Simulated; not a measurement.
# Cu16CO slab: levels of theory

The task, for Cu16CO slab: compare levels of theory; the runs are relaxing the atoms, phonons and single point.

Program: an electronic-structure code. Level of theory: DFT PBE, scalar-relativistic, plane waves, PAW, and further levels as typed in the inputs. These are calculated values, not measurements.

## (1) The structure to begin with

The structure is trigonal, space group P3m1 (No. 156). Conventional cell: a = 5.112 Å, b = 5.112 Å, c = 24.261 Å, α = 90.00°, β = 90.00°, γ = 120.00°. Cu (site symmetry m) is surrounded by 9 Cu at 2.56 Å. Around Cu (site symmetry 3m) lie 9 Cu at 2.56 Å. Cu (site symmetry 3m) has 12 Cu at 2.56 Å as nearest neighbours. Around Cu (site symmetry m) lie 12 Cu at 2.56 Å. Cu (site symmetry m) has 1 C at 2.00 Å as nearest neighbours. Only part of the 10 independent sites is listed.

Coordinates:

```
CELL_PARAMETERS angstrom
5.11238 0.00000 0.00000
2.55619 4.42745 0.00000
0.00000 0.00000 24.26136
ATOMIC_POSITIONS crystal
Cu 0.00000 0.00000 0.37096
Cu 0.50000 0.00000 0.37096
Cu 0.00000 0.50000 0.37096
Cu 0.50000 0.50000 0.37096
Cu 0.16667 0.16667 0.45699
Cu 0.66667 0.16667 0.45699
Cu 0.16667 0.66667 0.45699
Cu 0.66667 0.66667 0.45699
Cu 0.83333 0.33333 0.54301
Cu 0.33333 0.33333 0.54301
Cu 0.83333 0.83333 0.54301
Cu 0.33333 0.83333 0.54301
Cu 0.00000 0.00000 0.62904
Cu 0.50000 0.00000 0.62904
Cu 0.00000 0.50000 0.62904
Cu 0.50000 0.50000 0.62904
C 0.16667 0.16667 0.68468
O 0.16667 0.16667 0.73291
```

## (2) Relaxing the atoms: Cu16CO slab, no spin

Contents of input.yaml:

```yaml
crystal:
  lattice:
    - [5.112382028, 0.0, 0.0]
    - [2.556191014, 4.4274527101, 0.0]
    - [0.0, 0.0, 24.2613636694]
  atoms:
    - { symbol: Cu, position: [0.0, 0.0, 0.3709601868] }
    - { symbol: Cu, position: [0.5, 0.0, 0.3709601868] }
    - { symbol: Cu, position: [0.0, 0.5, 0.3709601868] }
    - { symbol: Cu, position: [0.5, 0.5, 0.3709601868] }
    - { symbol: Cu, position: [0.1666666667, 0.1666666667, 0.4569867289] }
    - { symbol: Cu, position: [0.6666666667, 0.1666666667, 0.4569867289] }
    - { symbol: Cu, position: [0.1666666667, 0.6666666667, 0.4569867289] }
    - { symbol: Cu, position: [0.6666666667, 0.6666666667, 0.4569867289] }
    - { symbol: Cu, position: [-0.1666666667, 0.3333333333, 0.5430132711] }
    - { symbol: Cu, position: [0.3333333333, 0.3333333333, 0.5430132711] }
    - { symbol: Cu, position: [-0.1666666667, 0.8333333333, 0.5430132711] }
    - { symbol: Cu, position: [0.3333333333, 0.8333333333, 0.5430132711] }
    - { symbol: Cu, position: [0.0, 0.0, 0.6290398132] }
    - { symbol: Cu, position: [0.5, 0.0, 0.6290398132] }
    - { symbol: Cu, position: [0.0, 0.5, 0.6290398132] }
    - { symbol: Cu, position: [0.5, 0.5, 0.6290398132] }
    - { symbol: C, position: [0.1666666667, 0.1666666667, 0.6846838412] }
    - { symbol: O, position: [0.1666666667, 0.1666666667, 0.7329086655] }
scf:
  occupations: { method: gaussian, width: 0.1 }
output:
  forces: true
  write_density: true
  write_potential: true
  elf: true
  volumetric_format: npy
hamiltonian:
  xc: pbe
kpoints:
  mp_grid: { grid: [6, 6, 1] }
efield:
  axis: 3
  dipole_correction: true
relax:
  f_tol: 0.01
  max_steps: 80
  constraints: [{ sites: [0, 1, 2, 3, 4, 5, 6, 7] }]
```

Command:

```bash
$ dft run input.yaml --threads 8 --pin off --max-ram 12288MiB --backend cpu --events-out ev --progress --plain --runs-dir out
```

Output:

```text
Warning: RAYON_NUM_THREADS=8 ignored (pool sized by the plan → 8); use --threads N
Engine: dft, aarch64-unknown-linux-gnu
Pseudopotentials: kind: paw
Pseudopotential: Cu, paw, valence charge 19, recommended cutoff 420 eV (normal), Cu.paw
Pseudopotential: C, paw, valence charge 4, recommended cutoff 420 eV (normal), C.paw
Pseudopotential: O, paw, valence charge 6, recommended cutoff 420 eV (normal), O.paw
Functional definition: PBE
  parameter kappa = 0.804
  parameter beta = 0.06672455060314922
  exchange = pbe_x(kappa = kappa, mu = beta*pi^2/3)
  correlation = pbe_c(beta = beta)
Crystal: 18 atoms, lattice volume = 549.152 Å³
Basis set: ecut = 420 eV, 10803 PW (Γ), exchange–correlation on 72×72×360 points (8 copies of the dense FFT grid, shifted against one another)
Bands: 189, of which v1, the nominal top of the filled ones, is band 157 counted from 1 (156 counted from 0)
Symmetry: 6 space group operations
Space group: P3m1 (ITA 156), of the structure as read, at distance tolerance 8.2e-5 Å
k-points: 7 of 36 (time reversal used)
Non-local potential: Cu, projectors of the file, l = 0: 3, l = 1: 2, l = 2: 3, l = 3: 1
Non-local potential: C, projectors of the file, l = 0: 2, l = 1: 2, l = 2: 1
Non-local potential: O, projectors of the file, l = 0: 2, l = 1: 2, l = 2: 1
PAW form: soft (Blöchl's): semilocal exchange-correlation on the pseudo side does not see the compensation charge
PAW one-centre angular grid: Cu, 590 points (default); XC on 64 Gauss nodes
PAW one-centre angular grid: C, 110 points (default); XC on 64 Gauss nodes
PAW one-centre angular grid: O, 110 points (default); XC on 64 Gauss nodes
Initial density: superposition of atomic densities (neutral atoms: chi_scale 0, normalization atom), corrected by the library's trained network
Initial wavefunctions: pseudopotential atomic-orbital guess
Functional: x = pbe(κ = 0.804, μ = 0.2195149727645171), c = pbe(β = 0.06672455060314922)
SCF iter   1: F=—  HF=-106816.370725 eV  |F-HF|=—  |Δ(HF+E_count)|=         —  Δρ=3.74e-3  dr2=3.17e-1  ethr=1.77e-3  p=-0.136 e·Å  D=-4.50e-2 V/Å  ΔV_dip=1.09 eV  dr2_dipole=1.77e-1  V_vac-E_F(+/−)=5.72/4.63 eV  ⟨swp⟩=6.6  Hψ=5245  notcnv=0  defer=114
efield: sawtooth ramp at fractional position 0.0019 (placed from the atoms, in the widest stretch of the axis that holds none; the zero of the levels goes with the place), width 0.1000; the density the first Hamiltonian is built on has a dipole p = -0.136 e·Å; the dipole correction subtracts the counter field D = -4.50e-2 V/Å, which shifts the + side's vacuum level by +1.09 eV against the − side's; the planar-averaged density in the ramp window peaks in size at 8.8e-5 e/Å³
preconditioner: auto → LDOS  [insulator: Δε(μ)=0.188 eV  Ē_g=8.739 eV  σ=0.100 eV  W_gap=0.82  n_scr=126 (ndim 8)  ℏωp=21.6 eV  f_vac=0.590  D(μ)=3.31/eV (n_scr^D=8)  ε∞_Penn≈7.1  β→1.0]
SCF iter   2: F=—  HF=-106816.404694 eV  |F-HF|=—  |Δ(HF+E_count)|=   3.40e-2  Δρ=5.09e-3  dr2=2.58e-1  ethr=1.01e-4  p=-0.052 e·Å  D=-1.71e-2 V/Å  ΔV_dip=0.41 eV  dr2_dipole=8.48e-2  V_vac-E_F(+/−)=5.33/4.92 eV  ⟨swp⟩=2.0  Hψ=2228  notcnv=0  defer=166
SCF iter   3: F=—  HF=-106816.380237 eV  |F-HF|=—  |Δ(HF+E_count)|=   2.45e-2  Δρ=2.15e-3  dr2=3.20e-2  ethr=8.21e-5  p=-0.077 e·Å  D=-2.53e-2 V/Å  ΔV_dip=0.61 eV  dr2_dipole=5.48e-3  V_vac-E_F(+/−)=5.42/4.81 eV  ⟨swp⟩=2.0  Hψ=1801  notcnv=0  defer=166
SCF iter   4: F=—  HF=-106816.377929 eV  |F-HF|=—  |Δ(HF+E_count)|=   2.31e-3  Δρ=1.08e-3  dr2=5.11e-3  ethr=1.02e-5  p=-0.079 e·Å  D=-2.60e-2 V/Å  ΔV_dip=0.63 eV  dr2_dipole=6.82e-4  V_vac-E_F(+/−)=5.43/4.79 eV  ⟨swp⟩=2.1  Hψ=1770  notcnv=0  defer=166
SCF iter   5: F=—  HF=-106816.377673 eV  |F-HF|=—  |Δ(HF+E_count)|=   2.56e-4  Δρ=4.32e-4  dr2=8.70e-4  ethr=1.63e-6  p=-0.075 e·Å  D=-2.48e-2 V/Å  ΔV_dip=0.60 eV  dr2_dipole=1.19e-4  V_vac-E_F(+/−)=5.41/4.81 eV  ⟨swp⟩=2.6  Hψ=1873  notcnv=0  defer=163
SCF iter   6: F=—  HF=-106816.378136 eV  |F-HF|=—  |Δ(HF+E_count)|=   4.63e-4  Δρ=1.39e-4  dr2=1.13e-4  ethr=2.77e-7  p=-0.074 e·Å  D=-2.44e-2 V/Å  ΔV_dip=0.59 eV  dr2_dipole=1.92e-5  V_vac-E_F(+/−)=5.40/4.81 eV  ⟨swp⟩=2.0  Hψ=1850  notcnv=0  defer=142
SCF iter   7: F=—  HF=-106816.378171 eV  |F-HF|=—  |Δ(HF+E_count)|=   3.54e-5  Δρ=8.33e-5  dr2=3.25e-5  ethr=3.61e-8  p=-0.074 e·Å  D=-2.43e-2 V/Å  ΔV_dip=0.59 eV  dr2_dipole=3.00e-6  V_vac-E_F(+/−)=5.40/4.81 eV  ⟨swp⟩=2.0  Hψ=1925  notcnv=0  defer=141
SCF iter   8: F=—  HF=-106816.378190 eV  |F-HF|=—  |Δ(HF+E_count)|=   1.84e-5  Δρ=3.25e-5  dr2=5.29e-6  ethr=1.03e-8  p=-0.074 e·Å  D=-2.43e-2 V/Å  ΔV_dip=0.59 eV  dr2_dipole=1.59e-7  V_vac-E_F(+/−)=5.40/4.81 eV  ⟨swp⟩=2.1  Hψ=1833  notcnv=0  defer=141
SCF iter   9: F=-106816.378201 eV  HF=-106816.378200 eV  |F-HF|=1.52e-6  |Δ(HF+E_count)|=   9.83e-6  Δρ=9.84e-6  dr2=6.63e-7  ethr=7.96e-10  p=-0.074 e·Å  D=-2.43e-2 V/Å  ΔV_dip=0.59 eV  dr2_dipole=1.26e-8  V_vac-E_F(+/−)=5.40/4.81 eV  ⟨swp⟩=11.4  Hψ=12322  notcnv=0
SCF 1 converged in 9 iterations: F = -106816.378201 eV  dr2 = 6.63e-7
relax step   1: F+E_penalty+E_count = -106816.37820116 eV  Δ(F+E_penalty+E_count) = +0.000e0 eV  max|allowed force component| = 6.946e-1 eV/Å  Δτ_max = 0.0000 Å  (9 SCF iters, dr2 threshold 2.50e-6 eV, accepted)
[... 13 lines left out ...]
relax step   2: F+E_penalty+E_count = -106816.41242536 eV  Δ(F+E_penalty+E_count) = -3.422e-2 eV  max|allowed force component| = 4.420e-1 eV/Å  Δτ_max = 0.0418 Å  (7 SCF iters, dr2 threshold 3.02e-5 eV, accepted)
[... 11 lines left out ...]
relax step   3: F+E_penalty+E_count = -106816.44087446 eV  Δ(F+E_penalty+E_count) = -2.845e-2 eV  max|allowed force component| = 2.457e-1 eV/Å  Δτ_max = 0.0680 Å  (8 SCF iters, dr2 threshold 1.22e-5 eV, accepted)
[... 9 lines left out ...]
relax step   4: F+E_penalty+E_count = -106816.44149307 eV  Δ(F+E_penalty+E_count) = -6.186e-4 eV  max|allowed force component| = 5.206e-2 eV/Å  Δτ_max = 0.0133 Å  (6 SCF iters, dr2 threshold 1.87e-5 eV, accepted)
[... 9 lines left out ...]
relax step   5: F+E_penalty+E_count = -106816.44154122 eV  Δ(F+E_penalty+E_count) = -4.815e-5 eV  max|allowed force component| = 3.548e-3 eV/Å  Δτ_max = 0.0022 Å  (6 SCF iters, dr2 threshold 1.69e-7 eV, accepted)
[... 7 lines left out ...]
relax step   6: F+E_penalty+E_count = -106816.44154126 eV  Δ(F+E_penalty+E_count) = -3.469e-8 eV  max|allowed force component| = 3.583e-3 eV/Å  Δτ_max = 0.0000 Å  (3 SCF iters, accepted)
NSCF: frozen V_eff on 7 k-points
the band table was solved once a step of the walk had ended and its energy, with any forces and stress, was formed, with the checks that follow a solve (6176 applications of the Hamiltonian). They found nothing against the state; the energy, forces and stress were not computed again (output.eigenvalues in the input reference)
WARN: The output density's exchange-correlation potential varies sharply where the density is thin. Do not read a vacuum level from v_tot or v_xc, or from such a field of the output density. On a cell that repeats whose density bears no net charge and no dipole along the vacuum's axis use v_es (v_loc + v_h of the components); under efield.dipole_correction with no amplitude use v_es + v_field, which holds any external_charges[].barrier, or the levels of the report's work_function block, which leave it out; under a non-zero efield.amplitude the vacuum is tilted and has no level; on a cell that repeats and bears such a dipole with no correction it is tilted too, and efield.dipole_correction with no amplitude gives each side of its ramp a level where efield: is served; in a cell that repeats whose density bears a net charge (total_charge, or a fill off its count) it is curved and has none; of a slab under crystal.periodic whose density bears no net charge use v_es, which has a level on each side, short of where the two are joined; of another it falls or rises all the way out and has none; of a slab beside external_charges read slab_vacuum_level instead, which it has where they leave it neutral. The grid or the basis barely resolves most such structure, and the values can differ between equally converged runs; as a rule a tighter scf.convergence.dr2_threshold does not remove it. Where the density itself ripples (under the LDA too) a higher basis.ecutwfc lessens it. The files hold the spikes' plane waves up to the density's cutoff. Files: v_tot_of_output_density and the like, and their columns of v_z.tsv (output.write_potential); v_xc_of_output_density and the like, and their columns of v_comp_z.tsv (output.write_potential_components). Measured: with its Gaussian average of σ = 0.25 Å subtracted twice, the exchange-correlation potential is over 0.1 eV at 666 of the grid points where the equally averaged density (valence and model cores) is under 1e-3 e/Å³, and 0.418 eV at the most among them, at an averaged density of 7.9e-4 e/Å³. The input density's (outcome.potential() and, of a run that writes arrays, v_tot and v_xc) is over 0.1 eV, so measured, at 664 points of its own thin density, 0.418 eV at the most. See output.write_potential in the manual, Limitations
SCF converged after 3 iterations
Free energy (F): -106816.441541 eV
Harris-Foulkes:  -106816.441541 eV  (|F-HF|=7.28e-9)
Internal energy: -106816.422805 eV  (E = F + TS)
E sigma→0 (E₀):  -106816.432173 eV
Entropy (-TS):   -0.018737 eV (-1.041 meV/atom)
Fermi energy:    2.882450 eV
Dipole field:    D = -0.023832 V/Å  (p = -0.072326 e·Å, saw-weighted, corrected)
Work function:   Φ+ = 5.3733 eV   Φ− = 4.7951 eV
Levels:          The Fermi level and band energies are counted from a zero that moves with the ramp; work functions are not
--- Per-component energies (eV) ---
  E_band       = -10033.322439
  E_kinetic    = 5052.002996
  E_local      = -729775.336436  (includes V_loc(G=0)·N_el)
  E_nonlocal   = 6325.078759
  E_hartree    = 358826.653297
  E_xc         = -1544.534566
  E_vxc        = -1988.672024  (∫ρ·V_xc dr)
  E_paw        = -26873.787752  (= ΣΔE_a)
  E_vpaw       = -7291.549493  (= ΣTr[D̂ρ^β])
  E_aug_tail   = 0.006769  (compensation charges beyond the density's cutoff)
  E_efield     = 0.000862  (sawtooth field / dipole correction)
  E_vefield    = -8.165992  (∫n·V_field dr)
  E_ewald      = 281173.493267
  E_smearing   = -0.018737  (= −TS)
  E_closure    = -0.000000  (closes the sum)
  Σ components = -106816.441541   (vs F -106816.441541, Δ=0.00e0)
--- Forces (eV/Å), atoms counted from 1 ---
  atom   1  Cu     0.02688547     0.01552233     0.01596383
  atom   2  Cu    -0.02688547     0.01552233     0.01596383
  atom   3  Cu    -0.00000000    -0.03104467     0.01596383
  atom   4  Cu    -0.00000000    -0.00000000    -0.00346091
  atom   5  Cu    -0.00000000    -0.00000000    -0.07568752
  atom   6  Cu    -0.00000000    -0.07990808     0.01080402
  atom   7  Cu    -0.06920242     0.03995404     0.01080402
  atom   8  Cu     0.06920242     0.03995404     0.01080402
  atom   9  Cu     0.00036220    -0.00020912     0.00095304
  atom  10  Cu    -0.00036220    -0.00020912     0.00095304
  atom  11  Cu    -0.00000000     0.00000000    -0.00042012
  atom  12  Cu    -0.00000000     0.00041823     0.00095304
  atom  13  Cu     0.00055653     0.00032131    -0.00180201
  atom  14  Cu    -0.00055653     0.00032131    -0.00180201
  atom  15  Cu    -0.00000000    -0.00064263    -0.00180201
  atom  16  Cu    -0.00000000     0.00000000    -0.00039900
  atom  17  C     -0.00000000     0.00000000     0.00358321
  atom  18  O      0.00000000     0.00000000    -0.00142307
  max |Σ_I F_I| component: 5.08e-5 eV/Å
--- Band table (eV; the first three rows and the last of 7) ---
  k-point 0: bands = ["-109.9658", "-109.9588", "-109.9588", "-109.7162", "-109.7089", "-109.7089", "-109.6854", "-109.6540", "-109.6479", "-109.6424", "-109.6424", "-109.4636", "-109.4562", "-109.4562", "-109.4427", "-109.4357", "-67.4721", "-67.4316", "-67.4316", "-67.3337", "-67.3337", "-67.3050", "-67.2541", "-67.2202", "-67.2202", "-67.1263", "-67.1207", "-67.1207", "-67.1058", "-67.0924", "-67.0924", "-67.0709", "-67.0703", "-67.0667", "-67.0623", "-67.0623", "-67.0527", "-67.0527", "-67.0371", "-67.0371", "-67.0353", "-67.0207", "-67.0123", "-67.0123", "-67.0002", "-67.0002", "-66.9822", "-66.9718", "-66.9718", "-66.9107", "-66.9024", "-66.9024", "-66.8491", "-66.8443", "-66.8443", "-66.8434", "-66.8434", "-66.8198", "-66.8198", "-66.7738", "-66.7729", "-66.7663", "-66.7663", "-66.7510", "-20.6371", "-7.6466", "-6.0133", "-4.9821", "-4.1744", "-3.9528", "-3.9528", "-2.8143", "-2.2181", "-1.9862", "-1.9862", "-1.9334", "-1.8659", "-1.8585", "-1.8585", "-1.5780", "-1.5780", "-1.4776", "-1.4351", "-1.4328", "-1.4328", "-1.3770", "-1.3770", "-1.2848", "-1.0314", "-1.0314", "-0.9178", "-0.5348", "-0.5348", "-0.4165", "-0.3586", "-0.2557", "-0.2557", "-0.2160", "-0.1914", "-0.1914", "-0.1606", "-0.1022", "-0.1022", "-0.0489", "-0.0489", "-0.0356", "-0.0291", "-0.0291", "0.0318", "0.0318", "0.0596", "0.1756", "0.1756", "0.1853", "0.2976", "0.3022", "0.3022", "0.3855", "0.3855", "0.5628", "0.6313", "0.6313", "0.7281", "0.7281", "0.7913", "0.8072", "0.8072", "0.9158", "0.9158", "1.0105", "1.0105", "1.0222", "1.0564", "1.1647", "1.1647", "1.1968", "1.2065", "1.2065", "1.2197", "1.2345", "1.2345", "1.2875", "1.2875", "1.2957", "1.3136", "1.3136", "1.3898", "1.3898", "1.4004", "1.5043", "1.5126", "1.5126", "1.9868", "2.4400", "2.4400", "2.5717", "3.1422", "3.3858", "3.3858", "3.8340", "3.9219", "3.9219", "4.2996", "4.2996", "4.3238", "5.0059", "5.0059", "6.0161", "7.1376", "7.1395", "7.1395", "7.4447", "7.5464", "8.2003", "8.2003", "8.4555", "8.5549", "8.7422", "9.5497", "9.5497", "9.6822", "10.1318", "10.4061", "10.7153", "11.0871", "11.0871", "11.7279", "11.7279", "11.9901"]
[... 3 lines left out ...]
--- Relaxed structure (6 steps of the walk, 6 accepted, 0 SCFs on fresh bases) ---
  F+E_penalty+E_count = -106816.44154126 eV   max|allowed force component| = 3.583e-3 eV/Å
  atoms:
    - { symbol: Cu, position: [-3.0839528465400105e-18, -3.08395284654001e-18, 0.37096018680000004] }
    - { symbol: Cu, position: [0.5, -3.08395284654001e-18, 0.37096018680000004] }
    - { symbol: Cu, position: [0.0, 0.5, 0.37096018680000004] }
    - { symbol: Cu, position: [0.5000000000000001, 0.5, 0.37096018680000004] }
    - { symbol: Cu, position: [0.16666666666666666, 0.16666666666666669, 0.4569867289000001] }
    - { symbol: Cu, position: [0.6666666666666667, 0.1666666666666667, 0.4569867289000001] }
    - { symbol: Cu, position: [0.16666666666666663, 0.6666666666666667, 0.4569867289000001] }
    - { symbol: Cu, position: [0.6666666666666666, 0.6666666666666667, 0.4569867289000001] }
    - { symbol: Cu, position: [-0.1649010663467606, 0.3324505331733803, 0.5418241201774647] }
    - { symbol: Cu, position: [0.33245053317338036, 0.3324505331733803, 0.5418241201774647] }
    - { symbol: Cu, position: [-0.16666666666666669, 0.8333333333333335, 0.5455489663549918] }
    - { symbol: Cu, position: [0.33245053317338036, 0.8350989336532395, 0.5418241201774647] }
    - { symbol: Cu, position: [8.822129193598069e-5, 8.822129193597978e-5, 0.6306726475949461] }
    - { symbol: Cu, position: [0.4998235574161282, 8.822129193597978e-5, 0.6306726475949461] }
    - { symbol: Cu, position: [8.822129193597483e-5, 0.49982355741612805, 0.6306726475949461] }
    - { symbol: Cu, position: [0.5000000000000001, 0.5, 0.6251174075388367] }
    - { symbol: C, position: [0.16666666666666666, 0.16666666666666669, 0.6892246681280048] }
    - { symbol: O, position: [0.16666666666666666, 0.16666666666666669, 0.7375688734948954] }
```

Run time: 74 s. Hardware: 8 threads of Arm Neoverse V2, shared host; peak memory 3.8 GiB.

Step by step:

| step | E - E(step 1) (eV/cell) | largest force component (eV/Å) |
| --- | --- | --- |
| 1 | 0.0000 | 0.6946 |
| 2 | -0.0342 | 0.4420 |
| 3 | -0.0627 | 0.2457 |
| 4 | -0.0633 | 0.0521 |
| 5 | -0.0633 | 0.0035 |
| 6 | -0.0633 | 0.0036 |

Step 1 is the start.

A dipole layer in the vacuum cancels the field that periodic copies would set up if the slab's two faces differ.

Atoms 1, 2, 3, 4, 5, 6, 7, 8 (counted from 1; the input counts from 0) are held at their places.

Density in a lattice plane of the grid's cell (edges 5.11 and 24.26 Å, at 0.167 of the third edge), which holds Cu and C and O.

Ten even steps from '0' (0.00 e/Å³) to '9' (45.06 e/Å³):
```
000000
000000
000000
000000
010000
000000
000000
000000
000000
000000
090090
000000
000000
000000
000000
000000
000000
000000
000000
000000
```
Columns run along the first of these edges and rows up along the second, over one cell in 6 and 20 even steps from the bottom left corner. Atoms in the plane (fractional): Cu at (0.17, 0.46), Cu at (0.67, 0.46), C at (0.17, 0.69), O at (0.17, 0.74).

ELF in the same plane.

Ten even steps from '0' (0.00) to '9' (0.82):
```
000000
000000
000000
131000
999000
645000
262232
222232
232232
222222
292292
232232
232232
111111
000000
000000
000000
000000
000000
000000
```
Columns run along the first of these edges and rows up along the second, over one cell in 6 and 20 even steps from the bottom left corner. Atoms in the plane (fractional): Cu at (0.17, 0.46), Cu at (0.67, 0.46), C at (0.17, 0.69), O at (0.17, 0.74).

Both are smooth fields of the valence electrons: close to the nuclei they are not physical.

The highest ELF values outside the cores: 0.90 beside O, off the lines to its neighbours, 0.6 Å from O; 0.85 beside C, off the lines to its neighbours, 0.6 Å from C; 0.85 on the C–O line, 0.6 Å from C.

(Continued in part 2 of 2.)
